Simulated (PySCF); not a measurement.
# C₂H₁₀AlAs: NMR shifts at several levels of theory, part 2 of 2

PySCF 2.14.0. Atoms count from 0. Earlier steps stand in the parts before.

## 9. Nuclear shieldings: wB97X-D/pcSseg-1

Job settings and geometry (Å):

```
{"job": {"kind": "nmr", "xc": "wB97X-D", "basis": "pcSseg-1", "pop": false}, "charge": 0, "multiplicity": 1}
C     -1.592167    -0.229813    -0.996682
C     -1.360938    -0.002333     0.495899
Al     0.175813     1.166592     0.952203
As     2.102377    -0.447158     0.028606
H     -2.472396    -0.861992    -1.205702
H     -1.740390     0.720662    -1.534842
H     -0.731807    -0.727125    -1.479757
H     -1.257129    -0.968331     1.024294
H     -2.260169     0.461697     0.944797
H      0.509361     2.401800    -0.016128
H      0.706089     1.227307     2.463794
H      2.998789    -0.026080    -1.112923
H      3.196317    -0.929192     0.953023
H      1.719138    -1.801038    -0.524149
```

Level: GIAO wB97X-D/pcSseg-1 NMR shielding, non-relativistic, gas phase.

Standard output:

```text
coarse grid: 48768 points
cycle   1  E = -2560.2459663589  dE = -9.667e-01  |g| = 7.504e-01  |ddm| = 3.094e+00
cycle   2  E = -2560.2690214564  dE = -2.306e-02  |g| = 5.433e-01  |ddm| = 6.565e-01
cycle   3  E = -2560.2962263161  dE = -2.720e-02  |g| = 6.787e-02  |ddm| = 3.555e-01
cycle   4  E = -2560.2968457057  dE = -6.194e-04  |g| = 6.259e-03  |ddm| = 5.242e-02
cycle   5  E = -2560.2968686314  dE = -2.293e-05  |g| = 2.068e-03  |ddm| = 1.868e-02
cycle   6  E = -2560.2968702473  dE = -1.616e-06  |g| = 5.749e-04  |ddm| = 4.140e-03
final grid: 101104 points
cycle   7  E = -2560.2969118818  dE = -1.613e-06  |g| = 6.968e-04  |ddm| = 2.344e-03
cycle   8  E = -2560.2969119398  dE = -5.801e-08  |g| = 5.141e-04  |ddm| = 8.502e-04
cycle   9  E = -2560.2969119904  dE = -5.062e-08  |g| = 6.934e-05  |ddm| = 3.675e-04
cycle  10  E = -2560.2969119920  dE = -1.577e-09  |g| = 2.228e-05  |ddm| = 1.057e-04
cycle  11  E = -2560.2969119922  dE = -1.928e-10  |g| = 4.812e-06  |ddm| = 3.830e-05
converged SCF energy = -2560.2969119922

GIAO shielding tensors (ppm)
atom      isotropic    diamagn.    paramagn.     s11        s22        s33       span
  0 C      171.925     245.705     -73.781    164.600    166.870    184.305     19.705
  1 C      184.560     249.783     -65.224    172.919    189.055    191.705     18.786
  2 Al     413.180     793.973    -380.793    386.261    393.509    459.771     73.510
  3 As    1781.577    2879.317   -1097.740   1764.005   1787.715   1793.010     29.005
  4 H       29.969      28.410       1.559     24.828     27.304     37.775     12.947
  5 H       30.261      29.494       0.768     26.289     27.956     36.539     10.251
  6 H       30.852      31.956      -1.104     25.401     31.778     35.376      9.975
  7 H       31.519      31.426       0.093     28.461     28.964     37.131      8.670
  8 H       31.328      29.555       1.773     26.270     29.210     38.504     12.234
  9 H       27.200      28.676      -1.475     23.992     25.893     31.717      7.725
 10 H       27.131      28.445      -1.315     23.477     25.838     32.077      8.600
 11 H       27.939      28.803      -0.864     21.467     22.034     40.316     18.849
 12 H       27.977      28.408      -0.430     21.554     21.853     40.525     18.971
 13 H       27.999      29.986      -1.987     21.465     23.142     39.390     17.925
```

It took 13 s on 1 thread of Intel Xeon 6975P-C, shared host; peak memory 0.83 GiB.

In short: δ C0 12.6, C1 0.0, Al2 79.1, As3 114, H9 4.21, H11 3.41 ppm (means over like atoms).

## 10. Nuclear shieldings: LC-wPBE/pcSseg-1

Same as in step 9 but for these lines:

```diff
@@ -1,2 +1,2 @@
-{"job": {"kind": "nmr", "xc": "wB97X-D", "basis": "pcSseg-1", "pop": false}, "charge": 0, "multiplicity": 1}
+{"job": {"kind": "nmr", "xc": "LC-wPBE", "basis": "pcSseg-1", "pop": false}, "charge": 0, "multiplicity": 1}
 C     -1.592167    -0.229813    -0.996682
```

Level: GIAO LC-wPBE/pcSseg-1 NMR shielding, non-relativistic, gas phase.

Standard output:

```text
coarse grid: 48768 points
cycle   1  E = -2559.7794292307  dE = -9.498e-01  |g| = 8.364e-01  |ddm| = 3.100e+00
cycle   2  E = -2559.8111833683  dE = -3.175e-02  |g| = 6.002e-01  |ddm| = 6.544e-01
cycle   3  E = -2559.8355970476  dE = -2.441e-02  |g| = 7.436e-02  |ddm| = 3.437e-01
cycle   4  E = -2559.8362841863  dE = -6.871e-04  |g| = 1.010e-02  |ddm| = 6.260e-02
cycle   5  E = -2559.8363312847  dE = -4.710e-05  |g| = 4.918e-03  |ddm| = 2.432e-02
cycle   6  E = -2559.8363386371  dE = -7.352e-06  |g| = 9.081e-04  |ddm| = 6.529e-03
final grid: 101104 points
cycle   7  E = -2559.8363149097  dE = -2.650e-07  |g| = 4.683e-04  |ddm| = 1.668e-03
cycle   8  E = -2559.8363149300  dE = -2.035e-08  |g| = 3.679e-04  |ddm| = 7.090e-04
cycle   9  E = -2559.8363149503  dE = -2.031e-08  |g| = 4.373e-05  |ddm| = 2.179e-04
cycle  10  E = -2559.8363149518  dE = -1.451e-09  |g| = 1.945e-05  |ddm| = 1.475e-04
cycle  11  E = -2559.8363149519  dE = -9.368e-11  |g| = 4.462e-06  |ddm| = 3.254e-05
converged SCF energy = -2559.8363149519

GIAO shielding tensors (ppm)
atom      isotropic    diamagn.    paramagn.     s11        s22        s33       span
  0 C      177.679     245.525     -67.845    171.271    173.047    188.721     17.450
  1 C      190.629     250.044     -59.415    178.833    194.418    198.635     19.803
  2 Al     413.246     793.781    -380.535    386.671    393.751    459.317     72.647
  3 As    1796.019    2878.975   -1082.955   1774.037   1804.270   1809.752     35.715
  4 H       30.003      28.447       1.555     24.708     27.235     38.066     13.358
  5 H       30.258      29.426       0.832     26.076     27.883     36.815     10.740
  6 H       30.864      31.777      -0.913     25.198     31.714     35.680     10.483
  7 H       31.529      31.398       0.131     28.277     28.822     37.486      9.209
  8 H       31.341      29.588       1.753     26.050     29.053     38.920     12.870
  9 H       27.207      28.555      -1.348     23.988     25.859     31.775      7.787
 10 H       27.162      28.367      -1.205     23.475     25.858     32.153      8.677
 11 H       27.834      28.589      -0.755     21.255     21.832     40.417     19.162
 12 H       27.861      28.183      -0.322     21.335     21.617     40.631     19.296
 13 H       27.884      29.800      -1.916     21.216     22.962     39.474     18.259
```

Wall time 18 s (1 thread of Intel Xeon 6975P-C, shared host); peak memory 0.81 GiB.

In short: δ C0 10.9, C1 -2.1, Al2 76.3, As3 108, H9 4.14, H11 3.47 ppm (means over like atoms).

## 11. Shielding tensors: PBE0/STO-3G

Same as in step 10 but for these lines:

```diff
@@ -1,2 +1,2 @@
-{"job": {"kind": "nmr", "xc": "LC-wPBE", "basis": "pcSseg-1", "pop": false}, "charge": 0, "multiplicity": 1}
+{"job": {"kind": "nmr", "xc": "PBE0", "basis": "STO-3G", "pop": true}, "charge": 0, "multiplicity": 1}
 C     -1.592167    -0.229813    -0.996682
```

Level: GIAO PBE0/STO-3G NMR shielding, non-relativistic, gas phase.

Standard output:

```text
coarse grid: 48768 points
cycle   1  E = -2530.8565926076  dE = -3.018e+00  |g| = 5.112e-01  |ddm| = 3.978e+00
cycle   2  E = -2530.9152698998  dE = -5.868e-02  |g| = 3.341e-01  |ddm| = 1.359e+00
cycle   3  E = -2530.9576690527  dE = -4.240e-02  |g| = 4.548e-02  |ddm| = 5.707e-01
cycle   4  E = -2530.9583268830  dE = -6.578e-04  |g| = 8.066e-03  |ddm| = 7.583e-02
cycle   5  E = -2530.9583528941  dE = -2.601e-05  |g| = 1.094e-03  |ddm| = 1.400e-02
cycle   6  E = -2530.9583532808  dE = -3.867e-07  |g| = 2.928e-04  |ddm| = 1.939e-03
final grid: 101104 points
cycle   7  E = -2530.9583128094  dE = -1.442e-08  |g| = 2.409e-04  |ddm| = 7.424e-04
cycle   8  E = -2530.9583128160  dE = -6.607e-09  |g| = 1.929e-04  |ddm| = 5.561e-04
cycle   9  E = -2530.9583128273  dE = -1.131e-08  |g| = 6.372e-06  |ddm| = 2.452e-04
cycle  10  E = -2530.9583128273  dE = -2.274e-11  |g| = 8.284e-07  |ddm| = 1.085e-05
converged SCF energy = -2530.9583128273

GIAO shielding tensors (ppm)
atom      isotropic    diamagn.    paramagn.     s11        s22        s33       span
  0 C      214.653     244.611     -29.958    205.925    210.862    227.173     21.247
  1 C      227.315     245.599     -18.283    215.460    230.690    235.796     20.337
  2 Al     427.050     782.942    -355.892    392.452    436.259    452.440     59.989
  3 As    2493.911    2853.613    -359.702   2467.460   2504.572   2509.702     42.242
  4 H       32.058      29.698       2.360     27.097     28.204     40.873     13.775
  5 H       32.109      31.065       1.044     27.506     29.258     39.562     12.056
  6 H       32.647      33.694      -1.047     26.600     32.544     38.797     12.196
  7 H       33.200      32.616       0.584     29.052     30.288     40.261     11.209
  8 H       33.156      30.095       3.062     27.578     29.825     42.066     14.488
  9 H       30.992      32.650      -1.658     27.649     29.764     35.564      7.915
 10 H       30.945      31.731      -0.785     27.037     29.984     35.815      8.778
 11 H       30.957      30.977      -0.020     24.158     25.182     43.532     19.374
 12 H       30.994      30.383       0.611     24.242     24.943     43.796     19.554
 13 H       30.956      32.420      -1.464     24.313     26.053     42.501     18.188
```

It took 3.2 s on 1 thread of Intel Xeon 6975P-C, shared host; peak memory 0.42 GiB.

Key values: δ C0 20.0, C1 7.4, Al2 48.0, As3 -32, H9 1.64, H11 1.64 ppm (means over like atoms).

## 12. Shielding tensors: PBE0/6-31G

Same as in step 11 but for these lines:

```diff
@@ -1,2 +1,2 @@
-{"job": {"kind": "nmr", "xc": "PBE0", "basis": "STO-3G", "pop": true}, "charge": 0, "multiplicity": 1}
+{"job": {"kind": "nmr", "xc": "PBE0", "basis": "6-31G", "pop": true}, "charge": 0, "multiplicity": 1}
 C     -1.592167    -0.229813    -0.996682
```

Level: GIAO PBE0/6-31G NMR shielding, non-relativistic, gas phase.

Standard output:

```text
coarse grid: 48768 points
cycle   1  E = -2559.5372279492  dE = -8.454e-01  |g| = 3.966e-01  |ddm| = 3.016e+00
cycle   2  E = -2559.5244166935  dE =  1.281e-02  |g| = 4.574e-01  |ddm| = 1.001e+00
cycle   3  E = -2559.5831859580  dE = -5.877e-02  |g| = 3.465e-02  |ddm| = 5.244e-01
cycle   4  E = -2559.5835655955  dE = -3.796e-04  |g| = 1.094e-02  |ddm| = 6.329e-02
cycle   5  E = -2559.5835880203  dE = -2.242e-05  |g| = 2.949e-03  |ddm| = 1.385e-02
cycle   6  E = -2559.5835902520  dE = -2.232e-06  |g| = 4.834e-04  |ddm| = 3.853e-03
final grid: 101104 points
cycle   7  E = -2559.5836002980  dE = -3.462e-08  |g| = 5.051e-04  |ddm| = 1.515e-03
cycle   8  E = -2559.5836002905  dE =  7.429e-09  |g| = 5.437e-04  |ddm| = 1.028e-03
cycle   9  E = -2559.5836003638  dE = -7.328e-08  |g| = 2.197e-05  |ddm| = 4.861e-04
cycle  10  E = -2559.5836003640  dE = -1.864e-10  |g| = 4.343e-06  |ddm| = 4.335e-05
converged SCF energy = -2559.5836003640

GIAO shielding tensors (ppm)
atom      isotropic    diamagn.    paramagn.     s11        s22        s33       span
  0 C      185.079     244.559     -59.480    176.881    180.161    198.195     21.314
  1 C      196.375     244.234     -47.859    186.260    198.476    204.388     18.127
  2 Al     456.810     794.433    -337.622    417.297    454.033    499.101     81.805
  3 As    2017.574    2873.687    -856.113   1989.768   2029.576   2033.378     43.610
  4 H       31.183      29.435       1.748     26.019     28.483     39.046     13.027
  5 H       31.211      29.227       1.985     26.983     29.086     37.566     10.582
  6 H       31.926      30.302       1.624     26.329     33.036     36.411     10.082
  7 H       32.480      29.726       2.754     29.035     30.029     38.375      9.340
  8 H       32.517      29.691       2.826     27.040     30.208     40.301     13.261
  9 H       27.655      28.515      -0.860     23.941     26.863     32.163      8.223
 10 H       27.566      28.473      -0.907     23.463     26.790     32.446      8.983
 11 H       29.211      29.416      -0.205     22.499     23.562     41.572     19.073
 12 H       29.324      29.183       0.141     22.579     23.526     41.867     19.289
 13 H       29.339      30.212      -0.874     22.988     24.274     40.754     17.767
```

Wall time 6 s (1 thread of Intel Xeon 6975P-C, shared host); peak memory 0.48 GiB.

Key values: δ C0 14.5, C1 3.2, Al2 85.8, As3 58, H9 5.00, H11 3.32 ppm (means over like atoms).

## 13. Run by run: NMR shifts

Shifts (ppm) of some atoms, chosen among heavy atoms and hydrogens apart, means over like atoms, with basis size and wall time:

| run | C0 | C1 | H9 | H11 | H4 | Al2 | As3 | functions | time |
| --- | --- | --- | --- | --- | --- | --- | --- | --- | --- |
| PBE0/pcSseg-1 | 12.8 | 1.1 | 4.30 | 3.47 | 1.05 | 79.4 | 120 | 149 | 11 s |
| mPW1PW91/pcSseg-1 | 12.9 | 1.1 | 4.26 | 3.46 | 1.05 | 78.3 | 119 | 149 | 11 s |
| WP04/pcSseg-1 | 15.0 | 3.3 | 3.39 | 3.08 | 0.97 | 70.2 | 107 | 149 | 10 s |
| B97-2/pcSseg-1 | 13.5 | 1.5 | 4.16 | 3.44 | 1.06 | 76.8 | 118 | 149 | 10 s |
| BHandHLYP/pcSseg-1 | 12.5 | 0.8 | 4.05 | 3.42 | 1.03 | 75.5 | 113 | 149 | 10 s |
| CAM-B3LYP/pcSseg-1 | 12.0 | 0.9 | 4.20 | 3.40 | 1.03 | 83.7 | 115 | 149 | 14 s |
| wB97X-D/pcSseg-1 | 12.6 | 0.0 | 4.21 | 3.41 | 1.02 | 79.1 | 114 | 149 | 13 s |
| LC-wPBE/pcSseg-1 | 10.9 | -2.1 | 4.14 | 3.47 | 0.95 | 76.3 | 108 | 149 | 18 s |
| PBE0/STO-3G | 20.0 | 7.4 | 1.64 | 1.64 | 0.33 | 48.0 | -32 | 47 | 3.2 s |
| PBE0/6-31G | 14.5 | 3.2 | 5.00 | 3.32 | 1.17 | 85.8 | 58 | 78 | 6 s |

## 14. Results

The summary covers parts 1 to 2.

| quantity | value |
| --- | --- |
| point group | C1 |
| rotational constants (main isotopes) | 4.78, 1.51, 1.24 GHz |
| 13C shifts against TMS (PBE0/pcSseg-1) | 12.8, 1.1 ppm |
| 1H shifts against TMS (PBE0/pcSseg-1, means over atoms taken as alike) | 4.30, 3.47, 1.05, 0.04 ppm |
| 27Al shifts against AlH4- (PBE0/pcSseg-1) | 79.4 ppm |
| 75As shifts against AsH3 (PBE0/pcSseg-1) | 120 ppm |
| range of the shift of As3 | -32 to 120 ppm |
| property runs in this session | 10, of which 0 failed and 1 gave unsound results |

In words: Single values in the summary come from the first run of each kind that ended normally (PBE0/pcSseg-1), which need not be the best level. Relaxing lowered the energy by 0.517 eV in 11 steps; the close pair that moved most is As3–H12, from 1.435 to 1.511 Å. No frequency check was run at this level, so the end point may be a saddle. At PBE0/pcSseg-1: The widest tensor belongs to Al2: span 73 ppm, with a paramagnetic part of -384 ppm. Across the 10 runs the shift of As3 moves most, between -32 (PBE0/STO-3G) and 120 ppm (PBE0/pcSseg-1). A minimal basis is unusable for shieldings, so that end is no result. Spin-orbit coupling is left out, which matters for shieldings and couplings at and beside the heavy atoms.
